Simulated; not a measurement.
**BGeC (doublet): from Hartree-Fock to the top rungs at a displaced geometry (v2), cc-pVDZ**

One table from this session's results is given with a row withheld; the runs are named, their logs left out.

Computed with an electronic-structure code, Gaussian basis. Level: cc-pVDZ, core rule «outside noble gas», up to 16 orbitals frozen.

To be run: UHF; CCSD(T) on ROHF; CCSD(T) on UHF; BCCD(T) on ROHF; CISD; CCSDT(Q) on ROHF; CCSDT(Q) on UHF; CASSCF and MRCISD+Q, 9 electrons in 9 orbitals; CASSCF and NEVPT4(SD), 9 electrons in 9 orbitals; CASSCF and NEVPT2, 9 electrons in 9 orbitals.

23 further runs of the same task are left out: 12 that didn't finish, 11 set aside as unsound or not needed.

### What is computed

The geometry is a PBE0/def2-TZVP stationary point (not a proven minimum) with its atoms shifted at random (size 0.100 Å). No spin-orbit coupling is included. The filled d shell of Ge may be among the frozen orbitals whatever the setting's name suggests; the logs give the count.

3 atoms, charge 0, spin multiplicity 2.

Atoms are counted from 1 here; the program's logs count them from 0.

Bond lengths: B1–Ge2 1.885 Å, Ge2–C3 1.836 Å. Angles: B1–Ge2–C3 172.5°.

The first run:

in.yaml

```yaml
crystal:
  periodic: [false, false, false]
  atoms:
    - {symbol: B, position_ang: [0.084376, 0.005225, 1.863133]}
    - {symbol: Ge, position_ang: [-0.080498, 0.013599, -0.014376]}
    - {symbol: C, position_ang: [-0.003878, -0.018825, -1.848757]}
basis:
  gaussian: {orbitals: cc-pVDZ}
magnetization: {spin_polarized: true, initial_magnetization: 1}
hamiltonian: {xc: hf}
output: {orbitals: {seedname: orbitals}}
```

On the command line:

```console
$ dft run in.yaml --threads 1 --pin off --events-out ev --progress --plain --max-ram 2393MiB
```

Among the steps run: UHF; CCSD(T) on ROHF; CCSD(T) on UHF; BCCD(T) on ROHF; CISD; CCSDT(Q) on ROHF; CCSDT(Q) on UHF; CASSCF and MRCISD+Q, 9 electrons in 9 orbitals; CASSCF and NEVPT4(SD), 9 electrons in 9 orbitals; CASSCF and NEVPT2, 9 electrons in 9 orbitals.

One of the session's tables, all rows but one given; the rest of the session is left out.

| method | from RCCSDT(Q) (meV) |
| --- | --- |
| UHF | +7638.3 |
| RMP2 | +515.5 |
| UMP2 | +2294.2 |
| RCCSD | ? |
| UCCSD | +999.3 |
| RCCSD(T) | +207.1 |
| UCCSD(T) | +479.0 |
| BCCD(T) | +185.6 |
| RCCSDT | +278.5 |
| UCCSDT | +217.5 |
| RCCSDT(Q) | 0 |
| UCCSDT(Q) | +8.0 |
| CASSCF frontier | +5499.4 |
| NEVPT2 frontier | +1246.3 |
| NEVPT4(SD) frontier | +250.8 |
| MRCISD frontier | +700.1 |
| MRCISD+Q frontier | +170.9 |

Estimate the missing values for RCCSD.

**Answer.** from RCCSDT(Q) (meV): +1450.2. In the column «from RCCSDT(Q) (meV)» it lies between NEVPT2 frontier (+1246.3) and UMP2 (+2294.2).

Not comparable, so not listed: CISD (they don't share determinant, frozen orbitals or solution with the rows shown, or repeat one).

To keep in mind: The determinant is far from a pure spin state, so its energy mixes those of several spin states (harmless only where they are near-degenerate, as at dissociation). The report flags that the cluster equations may have other roots. Left out of the table: ROHF (another determinant or state than the rows shown). The program flags RCCSD(T), UCCSD(T), BCCD(T), RCCSDT(Q) as in doubt, so the zero of the table is itself unsure. Warnings: spin contamination; coupled cluster took another determinant than the lowest; large T1 diagnostic. Restricted and unrestricted rows rest on different reference determinants; where their highest levels disagree by more than a few hundredths of an eV, they describe different states and don't form one ladder. Warnings in the runs' records: large orbital response.

Time and hardware: 10 timed runs behind this (inputs of 3 atoms) needed 9 s to 2.7 min of wall time each (median 64 s), on one thread of Arm Neoverse V2. Of these: BCCD(T)/cc-pVDZ, 67 s; CCSD(T)/cc-pVDZ (2 runs), 66 to 68 s each; CCSDT(Q)/cc-pVDZ (2 runs), 2.2 to 2.7 min each. This isn't a like-for-like benchmark. The hosts were shared with other jobs. The program was a development build.
